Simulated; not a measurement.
# AlGaN2: the cost of one run

Computed with an electronic-structure code (DFT PBE, scalar-relativistic, plane waves, PAW, unless a step names another level, unless a step's input says otherwise).

1 further run of the same task is left out (it didn't finish).

### Step 1. The starting structure

The structure is orthorhombic, space group Pna2_1 (No. 33). The conventional cell has a = 5.495 Å, b = 6.340 Å, c = 5.142 Å, α = 90.00°, β = 90.00°, γ = 90.00°. Around Al (site symmetry 1) lie 4 N at 1.90 to 1.91 Å. Ga (site symmetry 1) is surrounded by 4 N at 1.97 to 1.98 Å. N (site symmetry 1) is surrounded by 2 Al at 1.90 Å and 2 Ga at 1.97 to 1.98 Å. Around N (site symmetry 1) lie 2 Al at 1.90 to 1.91 Å and 2 Ga at 1.97 Å.

Structure file:

```cif
data_structure
_symmetry_space_group_name_H-M 'P 1'
_symmetry_Int_Tables_number 1
_cell_length_a 5.4946
_cell_length_b 6.3399
_cell_length_c 5.1415
_cell_angle_alpha 90.000
_cell_angle_beta 90.000
_cell_angle_gamma 90.000
_cell_volume 179.11
loop_
_atom_site_label
_atom_site_type_symbol
_atom_site_fract_x
_atom_site_fract_y
_atom_site_fract_z
_atom_site_occupancy
Al1 Al 0.08214 0.12512 0.00072 1
Al2 Al 0.58214 0.37488 0.00072 1
Al3 Al 0.41786 0.62512 0.50072 1
Al4 Al 0.91786 0.87488 0.50072 1
Ga1 Ga 0.08491 0.62477 0.00107 1
Ga2 Ga 0.91509 0.37523 0.50107 1
Ga3 Ga 0.41509 0.12477 0.50107 1
Ga4 Ga 0.58491 0.87523 0.00107 1
N1 N 0.41130 0.13101 0.88628 1
N2 N 0.92219 0.88088 0.87193 1
N3 N 0.91130 0.36899 0.88628 1
N4 N 0.42219 0.61912 0.87193 1
N5 N 0.08870 0.63101 0.38628 1
N6 N 0.57781 0.38088 0.37193 1
N7 N 0.58870 0.86899 0.38628 1
N8 N 0.07781 0.11912 0.37193 1
```

It came out lowest among 19 distinct ends of the trial cells. At a tolerance of 0.02 Å it has space group Pna2_1 (No. 33).

### Step 2. Relaxing to 0.001 eV/Å, on the response runs' mesh and smearing

Contents of input.yaml:

```yaml
crystal:
  lattice:
    - [5.4946276537, 0.0, 0.0]
    - [0.0, 6.3399284374, 0.0]
    - [0.0, 0.0, 5.1415153329]
  atoms:
    - { symbol: Al, position: [0.0821357333, 0.1251216474, 0.0007196253] }
    - { symbol: Al, position: [0.5821357333, 0.3748783526, 0.0007196253] }
    - { symbol: Al, position: [0.4178642667, 0.6251216474, 0.5007196253] }
    - { symbol: Al, position: [0.9178642667, 0.8748783526, 0.5007196253] }
    - { symbol: Ga, position: [0.0849076165, 0.6247724487, 0.0010689918] }
    - { symbol: Ga, position: [0.9150923835, 0.3752275513, 0.5010689918] }
    - { symbol: Ga, position: [0.4150923835, 0.1247724487, 0.5010689918] }
    - { symbol: Ga, position: [0.5849076165, 0.8752275513, 0.0010689918] }
    - { symbol: "N", position: [0.4112991382, 0.1310079732, 0.886279863] }
    - { symbol: "N", position: [0.9221928997, 0.8808837996, 0.87193152] }
    - { symbol: "N", position: [0.9112991382, 0.3689920268, 0.886279863] }
    - { symbol: "N", position: [0.4221928997, 0.6191162004, 0.87193152] }
    - { symbol: "N", position: [0.0887008618, 0.6310079732, 0.386279863] }
    - { symbol: "N", position: [0.5778071003, 0.3808837996, 0.37193152] }
    - { symbol: "N", position: [0.5887008618, 0.8689920268, 0.386279863] }
    - { symbol: "N", position: [0.0778071003, 0.1191162004, 0.37193152] }
basis:
  ecutwfc: 420
kpoints:
  mp_grid: { grid: [4, 4, 6] }
hamiltonian:
  xc: pbe
scf:
  occupations: { method: fixed }
output:
  forces: true
  stress: true
  eigenvalues: true
  write_density: true
  write_potential: true
  elf: true
  volumetric_format: npy
relax:
  adjacent_minimum: "off"
  f_tol: 0.001
  max_steps: 60
  cell: { stress_tol: 0.01 }
```

Command:

```console
$ dft run input.yaml --threads 3 --pin off --max-ram 7680MiB --backend cpu --events-out ev --progress --plain --runs-dir out
```

Q: Estimate wall time and peak memory on 3 threads of Intel Xeon at 2.50GHz (Skylake/Cascade Lake), shared host.

About 72 s, with a peak of 0.72 GiB.
